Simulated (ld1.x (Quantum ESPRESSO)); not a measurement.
# Ta: generating and testing a PAW potential

Task: generate the file, and judge it by its errors in other configurations, its logarithmic derivatives, its ghosts and its cutoff.

Program: ld1.x (Quantum ESPRESSO) 7.5. Reference atom: PBE, scalar-relativistic, spherical and spin-unpolarised. All values are calculated.

## 1. Settings

The settings as typed:

```
element                 : tantalum (Ta, Z = 73)
type                    : PAW
frozen core             : [Kr] 4d10 4f14
valence charge          : 13
reference configuration : 5s2 5p6 5d3 6s1 6p0 (charge +1)
partial waves           : 5s (bound): rcut 1.40, rcutus 1.90 bohr; 6s (bound): rcut 1.40, rcutus 1.90 bohr; 5p (bound): rcut 1.80, rcutus 2.05 bohr; 6p (bound, empty): rcut 1.80, rcutus 2.05 bohr; 5d (bound): rcut 1.70, rcutus 2.00 bohr; 5d channel at -0.35 Ry: rcut 1.70, rcutus 2.00 bohr
local potential         : all-electron potential smoothed inside 1.50 bohr (lloc = -1)
core correction         : Bessel-smoothed model core inside 1.40 bohr
augmentation charge     : BESSEL, radius 1.35 bohr
```

The outer shells as boxes (Hund's rule for the drawing; the calculation is spin-unpolarised):

```
[Kr] core
4d [↑↓][↑↓][↑↓][↑↓][↑↓]
4f [↑↓][↑↓][↑↓][↑↓][↑↓][↑↓][↑↓]
5s [↑↓]
5p [↑↓][↑↓][↑↓]
5d [↑ ][↑ ][↑ ][  ][  ]
6s [↑ ]
6p [  ][  ][  ]
```

An earlier all-electron run gives the scale for the radii.

All-electron outer shells of the reference configuration (PBE, scalar-relativistic, ld1.x):

```tsv
shell	level (eV)	outermost node (bohr)	outermost maximum (bohr)
4d	-229.40	0.22	0.46
5s	-80.21	0.54	0.98
5p	-46.62	0.58	1.13
4f	-31.91	–	0.44
6s	-11.62	1.32	2.68
5d	-10.49	0.65	1.56
6p	-6.61	1.58	3.48
```

## 2. The generation run

File Ta.in:

```
 &input
   title='Ta', zed=73., rel=1, dft='PBE', iswitch=3,
   config='[Xe] 4f14 5d3 6s1 6p0',
   nld=3, rlderiv=2.25, eminld=-8.0, emaxld=5.0, deld=0.04
 /
 &inputp
   pseudotype=3, lpaw=.true., tm=.true., lloc=-1, rcloc=1.50,
   nlcc=.true., new_core_ps=.true., rcore=1.40,
   which_augfun='BESSEL', rmatch_augfun=1.35,
   file_pseudopw='Ta.UPF', file_wfcaegen='ae.wfc', file_wfcncgen='nc.wfc', file_beta='beta', file_chi='chi', file_wfcusgen='us.wfc'
 /
6
5S  1  0   2.00   0.00  1.40  1.90  0.0
6S  2  0   1.00   0.00  1.40  1.90  0.0
5P  2  1   6.00   0.00  1.80  2.05  0.0
6P  3  1   0.00   0.00  1.80  2.05  0.0
5D  3  2   3.00   0.00  1.70  2.00  0.0
5D  3  2   0.00  -0.35  1.70  2.00  0.0
 &test
   configts(1)='5s2 5p6 5d3 6s1 6p0'
 /
```

The run is started by

```
$ ld1.x < Ta.in > Ta.out
```

Output in Ta.out (without the banner and most projector matrices):

```text
     Program LD1 v.7.5
     --------------------------- All-electron run ----------------------------

     Ta
     scalar relativistic calculation

     atomic number is 73.00
     dft =PBE   lsd =0 sic =0 latt =0  beta=0.20 tr2=1.0E-14
     Exchange-correlation= PBE
                           (   1   4   3   4   0   0   0)
     mesh =1273 r(mesh) = 100.43799 a.u. xmin = -7.00 dx = 0.01250
     1 Ry =  13.60569312 eV, c = 137.03599908

     n l     nl                  e(Ry)          e(Ha)          e(eV)
     1 0     1S 1( 2.00)     -4952.2937     -2476.1468    -67379.3878
     2 0     2S 1( 2.00)      -851.2847      -425.6424    -11582.3185
     2 1     2P 1( 6.00)      -746.0064      -373.0032    -10149.9341
     3 0     3S 1( 2.00)      -195.4238       -97.7119     -2658.8758
     3 1     3P 1( 6.00)      -164.1162       -82.0581     -2232.9141
     4 0     4S 1( 2.00)       -40.2658       -20.1329      -547.8445
     4 1     4P 1( 6.00)       -29.9979       -14.9989      -408.1416
     3 2     3D 1(10.00)      -127.6105       -63.8052     -1736.2291
     5 0     5S 1( 2.00)        -5.8950        -2.9475       -80.2054
     5 1     5P 1( 6.00)        -3.4266        -1.7133       -46.6216
     4 2     4D 1(10.00)       -16.8605        -8.4303      -229.3988
     4 3     4F 1(14.00)        -2.3451        -1.1725       -31.9067
     5 2     5D 1( 3.00)        -0.7707        -0.3854       -10.4860
     6 0     6S 1( 1.00)        -0.8540        -0.4270       -11.6196
     6 1     6P 1( 0.00)        -0.4860        -0.2430        -6.6128

     final scf error:  6.5E-15 reached in  23 iterations

     Etot =  -31208.505287 Ry,  -15604.252643 Ha, -424613.345757 eV

     Ekin =   34295.619476 Ry,   17147.809738 Ha,  466615.674054 eV
     Encl =  -77044.637138 Ry,  -38522.318569 Ha,-1048245.689675 eV
     Eh   =   12170.344762 Ry,    6085.172381 Ha,  165585.976030 eV
     Exc  =    -629.832386 Ry,    -314.916193 Ha,   -8569.306166 eV

     normalization and overlap integrals

     s(1S/1S) =  1.000000  <r> =   0.0187  <r2> =    0.0005  r(max) =   0.0116
     s(2S/2S) =  1.000000  <r> =   0.0789  <r2> =    0.0074  r(max) =   0.0670
     s(2P/2P) =  1.000000  <r> =   0.0706  <r2> =    0.0061  r(max) =   0.0549
     s(3S/3S) =  1.000000  <r> =   0.2048  <r2> =    0.0479  r(max) =   0.1891
     s(3P/3P) =  1.000000  <r> =   0.2049  <r2> =    0.0487  r(max) =   0.1868
     s(4S/4S) =  1.000000  <r> =   0.4587  <r2> =    0.2376  r(max) =   0.4315
     s(4P/4P) =  1.000000  <r> =   0.4877  <r2> =    0.2706  r(max) =   0.4480
     s(3D/3D) =  1.000000  <r> =   0.1856  <r2> =    0.0404  r(max) =   0.1529
     s(5S/5S) =  1.000000  <r> =   1.1004  <r2> =    1.3617  r(max) =   0.9847
     s(5P/5P) =  1.000000  <r> =   1.2936  <r2> =    1.9006  r(max) =   1.1298
     s(4D/4D) =  1.000000  <r> =   0.5231  <r2> =    0.3173  r(max) =   0.4593
     s(4F/4F) =  1.000000  <r> =   0.6394  <r2> =    0.5209  r(max) =   0.4424
     s(5D/5D) =  1.000000  <r> =   2.1036  <r2> =    5.3109  r(max) =   1.5637
     s(6S/6S) =  1.000000  <r> =   3.0719  <r2> =   10.6446  r(max) =   2.6766
     s(6P/6P) =  1.000000  <r> =   4.0570  <r2> =   18.6351  r(max) =   3.4800

     ------------------------ End of All-electron run ------------------------

     --------------------- Generating PAW atomic setup --------------------

      Generating local potential from pseudized AE potential:
      Matching radius rcloc =   1.5000

      Local pseudo, rcloc= 1.506 Estimated cut-off energy=    10.83 Ry

      Computing core charge for nlcc:

       r > 1.41 : true rho core
      Core charge pseudized with two Bessel functions
      Integrated core pseudo-charge :   6.28
      Wfc-us  5S rcutus= 1.886  Estimated cut-off energy=    15.80 Ry
      Wfc-us  6S rcutus= 1.886  Estimated cut-off energy=    32.13 Ry
      Wfc-us  5P rcutus= 2.033  Estimated cut-off energy=    20.67 Ry
      Wfc-us  6P rcutus= 2.033  Estimated cut-off energy=    38.26 Ry
      Wfc-us  5D rcutus= 1.983  Estimated cut-off energy=    28.87 Ry
      Wfc-us  5D rcutus= 1.983  Estimated cut-off energy=    30.08 Ry

     Required augmentation: BESSEL   radius:    1.350000
     Suggested rho cutoff for augmentation:  53.46 Ry

     Estimated PAW energy = -725.800621 Ryd

     The PAW screened D coefficients
     9.68197     6.96051     0.00000     0.00000     0.00000     0.00000
     6.96051     4.17472     0.00000     0.00000     0.00000     0.00000
     0.00000     0.00000     1.07699     1.65113     0.00000     0.00000
     0.00000     0.00000     1.65113     0.92862     0.00000     0.00000
     0.00000     0.00000     0.00000     0.00000     0.28581     0.21028
     0.00000     0.00000     0.00000     0.00000     0.21028     0.15597

     The PAW descreened D coefficients (US)
     3.17045     0.35147     0.00000     0.00000     0.00000     0.00000
     0.35147    -0.57867     0.00000     0.00000     0.00000     0.00000
     0.00000     0.00000     2.96445    -0.88942     0.00000     0.00000
     0.00000     0.00000    -0.88942    -1.42925     0.00000     0.00000
     0.00000     0.00000     0.00000     0.00000     0.56829     0.45672
     0.00000     0.00000     0.00000     0.00000     0.45672     0.36451

     ------------------- End of pseudopotential generation -------------------

     [... the all-electron block is printed once more ...]


     Computing logarithmic derivative in   2.26101
     Computing logarithmic derivative in   2.26101
     Computing the partial wave expansion
     R is outside the sphere for l=    0 j= 0.00
     R is outside the sphere for l=    0 j= 0.00
     R is outside the sphere for l=    1 j= 0.00
     R is outside the sphere for l=    1 j= 0.00
     R is outside the sphere for l=    2 j= 0.00
     R is outside the sphere for l=    2 j= 0.00

     ---------------------- Testing the pseudopotential ----------------------

     Ta
     scalar relativistic calculation

     atomic number is 73.00   valence charge is 13.00
     dft = SLA  PW   PBX  PBC   lsd =0 sic =0 latt =0  beta=0.20 tr2=1.0E-14
     mesh =1273 r(mesh) = 100.43799 xmin = -7.00 dx = 0.01250

     n l     nl             e AE (Ry)        e PS (Ry)    De AE-PS (Ry)
     1 0     5S   1( 2.00)       -5.89499       -5.89494       -0.00004
     2 1     5P   1( 6.00)       -3.42663       -3.42659       -0.00004
     3 2     5D   1( 3.00)       -0.77071       -0.77069       -0.00002
     2 0     6S   1( 1.00)       -0.85403       -0.85403       -0.00000
     3 1     6P   1( 0.00)       -0.48603       -0.48603       -0.00000

     eps = 1.2E-16  iter =  6

     Etot =  -31208.505287 Ry,  -15604.252643 Ha, -424613.345757 eV
     Etotps =  -725.800630 Ry,    -362.900315 Ha,   -9875.020636 eV

     Ekin =     225.426138 Ry,     112.713069 Ha,    3067.078849 eV
     Encl =    -404.984239 Ry,    -202.492120 Ha,   -5510.091276 eV
     Ehrt =      83.590041 Ry,      41.795021 Ha,    1137.300451 eV
     Ecxc =    -629.832570 Ry,    -314.916285 Ha,   -8569.308660 eV
     (Ecc =      -9.591520 Ry,      -4.795760 Ha,    -130.499273 eV)

     ---------------------- End of pseudopotential test ----------------------
```

It took 3 s on 1 thread of Neoverse-N1, shared host. This counts the later configuration tests of the new file too.

Partial waves on a coarse radial grid (AE all-electron, PS pseudo):

| r (bohr) | 6p AE | 6p PS |
| --- | --- | --- |
| 0.103 | 0.0533 | 0.0192 |
| 0.205 | 0.0470 | 0.0730 |
| 0.308 | -0.1110 | 0.1544 |
| 0.410 | -0.1424 | 0.2499 |
| 0.513 | -0.0642 | 0.3471 |
| 0.615 | 0.0473 | 0.4306 |
| 0.718 | 0.1470 | 0.4905 |
| 0.820 | 0.2144 | 0.5183 |
| 0.923 | 0.2481 | 0.5118 |
| 1.025 | 0.2513 | 0.4732 |
| 1.128 | 0.2306 | 0.4079 |
| 1.230 | 0.1927 | 0.3253 |
| 1.332 | 0.1433 | 0.2340 |
| 1.435 | 0.0861 | 0.1412 |
| 1.538 | 0.0253 | 0.0539 |
| 1.640 | -0.0359 | -0.0239 |
| 1.743 | -0.0966 | -0.0932 |
| 1.845 | -0.1544 | -0.1540 |
| 1.948 | -0.2096 | -0.2096 |
| 2.050 | -0.2604 | -0.2604 |
| 2.153 | -0.3075 | -0.3075 |
| 2.255 | -0.3499 | -0.3499 |
| 2.358 | -0.3884 | -0.3884 |
| 2.460 | -0.4222 | -0.4222 |
| 2.562 | -0.4518 | -0.4518 |
| 2.665 | -0.4776 | -0.4776 |

(Continued in part 2 of 2.)
